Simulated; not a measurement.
# A Si vacancy in chalcopyrite ZnSiP2, 63 atoms, charge −4

How high is the barrier for this jump? The start is relaxed, a band joins it to the far end, and PBEsol and HSE06 are the levels used.

All numbers are computed with an electronic-structure code (PAW, plane waves).

### Step 1. Starting point

63 atoms (16 Zn, 15 Si, 32 P); a = 10.705 Å, b = 10.705 Å, c = 10.445 Å, α = 90.00°, β = 90.00°, γ = 90.00°. All atoms were shaken off their sites by about 0.02 Å along each axis. Defect site 1: (0.500, 0.500, 0.500).

The runs, in order: (2) PBEsol relaxation at the single k point (¼, ¼, ¼), on 1 × NVIDIA GB300 Max-Q with 8 threads of Arm Neoverse-V2; (3) HSE06 single point at the single k point (¼, ¼, ¼), on 1 × NVIDIA GB300 Max-Q with 8 threads of Arm Neoverse-V2; (4) PBEsol band at the single k point (¼, ¼, ¼), on 1 × NVIDIA GB300 Max-Q with 8 threads of Arm Neoverse-V2; (5) HSE06 single point at the single k point (¼, ¼, ¼), on 1 × NVIDIA GB300 Max-Q with 8 threads of Arm Neoverse-V2.

### Step 2. Relaxation of the positions (PBEsol)

in.yaml reads:

```yaml
crystal:
  lattice:
    - [10.704629, -0.000052, -0.000014]
    - [-0.000052, 10.704629, -0.000014]
    - [-0.000013, -0.000013, 10.445182]
  atoms:
    - { symbol: Zn, position: [0.001547, 0.997210, 0.998585] }
    - { symbol: Zn, position: [0.999690, 0.498247, 0.999238] }
    - { symbol: Zn, position: [0.501452, 0.002962, 0.998239] }
    - { symbol: Zn, position: [0.499323, 0.501129, 0.997649] }
    - { symbol: Zn, position: [0.003018, 0.250771, 0.246314] }
    - { symbol: Zn, position: [0.002324, 0.748935, 0.249821] }
    - { symbol: Zn, position: [0.501798, 0.251493, 0.250202] }
    - { symbol: Zn, position: [0.499574, 0.749573, 0.246720] }
    - { symbol: Zn, position: [0.251628, 0.001649, 0.751994] }
    - { symbol: Zn, position: [0.249387, 0.496152, 0.747443] }
    - { symbol: Zn, position: [0.748826, 0.999120, 0.751050] }
    - { symbol: Zn, position: [0.752115, 0.501168, 0.746370] }
    - { symbol: Zn, position: [0.249590, 0.250445, 0.500369] }
    - { symbol: Zn, position: [0.250239, 0.748632, 0.502824] }
    - { symbol: Zn, position: [0.753533, 0.251517, 0.499221] }
    - { symbol: Zn, position: [0.750893, 0.752164, 0.500284] }
    - { symbol: Si, position: [0.999839, 0.000725, 0.499415] }
    - { symbol: Si, position: [0.998559, 0.501183, 0.501862] }
    - { symbol: Si, position: [0.504133, 0.999439, 0.499105] }
    - { symbol: Si, position: [0.250148, 0.002025, 0.252789] }
    - { symbol: Si, position: [0.252398, 0.499583, 0.249407] }
    - { symbol: Si, position: [0.748427, 0.999351, 0.251120] }
    - { symbol: Si, position: [0.753044, 0.500249, 0.249205] }
    - { symbol: Si, position: [0.249553, 0.249925, 0.998965] }
    - { symbol: Si, position: [0.248805, 0.745869, 0.998543] }
    - { symbol: Si, position: [0.750168, 0.250049, 0.997733] }
    - { symbol: Si, position: [0.748000, 0.746541, 0.996960] }
    - { symbol: Si, position: [0.003789, 0.248439, 0.750967] }
    - { symbol: Si, position: [0.999509, 0.749280, 0.750684] }
    - { symbol: Si, position: [0.499511, 0.247001, 0.752199] }
    - { symbol: Si, position: [0.498521, 0.745968, 0.752122] }
    - { symbol: P, position: [0.131047, 0.125284, 0.127194] }
    - { symbol: P, position: [0.133108, 0.628301, 0.122592] }
    - { symbol: P, position: [0.633136, 0.125216, 0.126298] }
    - { symbol: P, position: [0.630939, 0.628609, 0.127085] }
    - { symbol: P, position: [0.120966, 0.123955, 0.622768] }
    - { symbol: P, position: [0.116987, 0.627330, 0.622980] }
    - { symbol: P, position: [0.616994, 0.123507, 0.624110] }
    - { symbol: P, position: [0.614314, 0.622567, 0.625594] }
    - { symbol: P, position: [0.367800, 0.374978, 0.126699] }
    - { symbol: P, position: [0.369445, 0.877742, 0.124163] }
    - { symbol: P, position: [0.869458, 0.376282, 0.126411] }
    - { symbol: P, position: [0.870893, 0.874042, 0.125638] }
    - { symbol: P, position: [0.374266, 0.120101, 0.374837] }
    - { symbol: P, position: [0.374892, 0.615267, 0.377489] }
    - { symbol: P, position: [0.873232, 0.116706, 0.376050] }
    - { symbol: P, position: [0.875239, 0.621216, 0.375144] }
    - { symbol: P, position: [0.122266, 0.383371, 0.373801] }
    - { symbol: P, position: [0.125352, 0.883359, 0.373455] }
    - { symbol: P, position: [0.626151, 0.383212, 0.378708] }
    - { symbol: P, position: [0.626747, 0.881815, 0.374172] }
    - { symbol: P, position: [0.124119, 0.368524, 0.875289] }
    - { symbol: P, position: [0.122757, 0.865607, 0.872939] }
    - { symbol: P, position: [0.624437, 0.370584, 0.873403] }
    - { symbol: P, position: [0.626186, 0.866497, 0.873533] }
    - { symbol: P, position: [0.382920, 0.376336, 0.627041] }
    - { symbol: P, position: [0.382417, 0.876143, 0.623928] }
    - { symbol: P, position: [0.882790, 0.378208, 0.625979] }
    - { symbol: P, position: [0.882733, 0.877314, 0.628716] }
    - { symbol: P, position: [0.374674, 0.132431, 0.873574] }
    - { symbol: P, position: [0.372067, 0.633853, 0.873428] }
    - { symbol: P, position: [0.872287, 0.133117, 0.874060] }
    - { symbol: P, position: [0.874913, 0.630918, 0.877016] }
  symmetry: { detect: false }
kpoints:
  mp_grid: { grid: [1, 1, 1], shift: [0.25, 0.25, 0.25] }
hamiltonian:
  xc: pbesol
total_charge: -4
scf:
  occupations: { method: fermi_dirac, width: 0.01 }
relax:
  f_tol: 0.03
  max_steps: 80
  escape_saddle: false
  adjacent_minimum: "off"
output:
  forces: true
  eigenvalues: true
  populations: true
  charged_corrections: { epsilon: 11 }
```

On the command line:

```console
dft run in.yaml --threads 8 --pin off --max-ram 118750MiB --runs-dir r --events-out ev --progress --plain --backend cuda --devices 0,
```

The runs that follow: HSE06 single point; Elastic band between the two sites; HSE06 on the same atoms.

Before running it: what results should come out? Wanted: for each run, top filled to lowest empty.

As calculated:

| level | time | top filled to lowest empty (eV) |
| --- | --- | --- |
| PBEsol, relaxation | 6 s (GPU) | 1.13 |
| HSE06 | 26 s (GPU) | 1.82 |
| HSE06, at the band's top | 26 s (GPU) | 0.76 |

| quantity | value |
| --- | --- |
| relaxation | 5 recorded steps, 1.71 eV gained |
| largest shift | 0.32 Å (P39) |
| barrier forwards, backwards | 2.54, 2.54 eV |
| jump | Si by 3.55 Å |
| band iterations | 16 |
| top less start by HSE06 | 2.99 eV |

**What this shows.** The relaxation lowers the energy by 1.71 eV; the largest shift is 0.32 Å (P39). The PBEsol barrier is 2.54 eV forwards and 2.54 eV back, about 98 times kT at 300 K, without charge corrections. The cell's size and k points aren't converged for it. The top is a first-order saddle. On the same two geometries HSE06 gives 2.99 eV. At the same k points, PBEsol gives a spacing 0.69 eV smaller than the 1.82 eV of HSE06. In a defect cell this spacing can involve defect levels, so it need not be the gap.
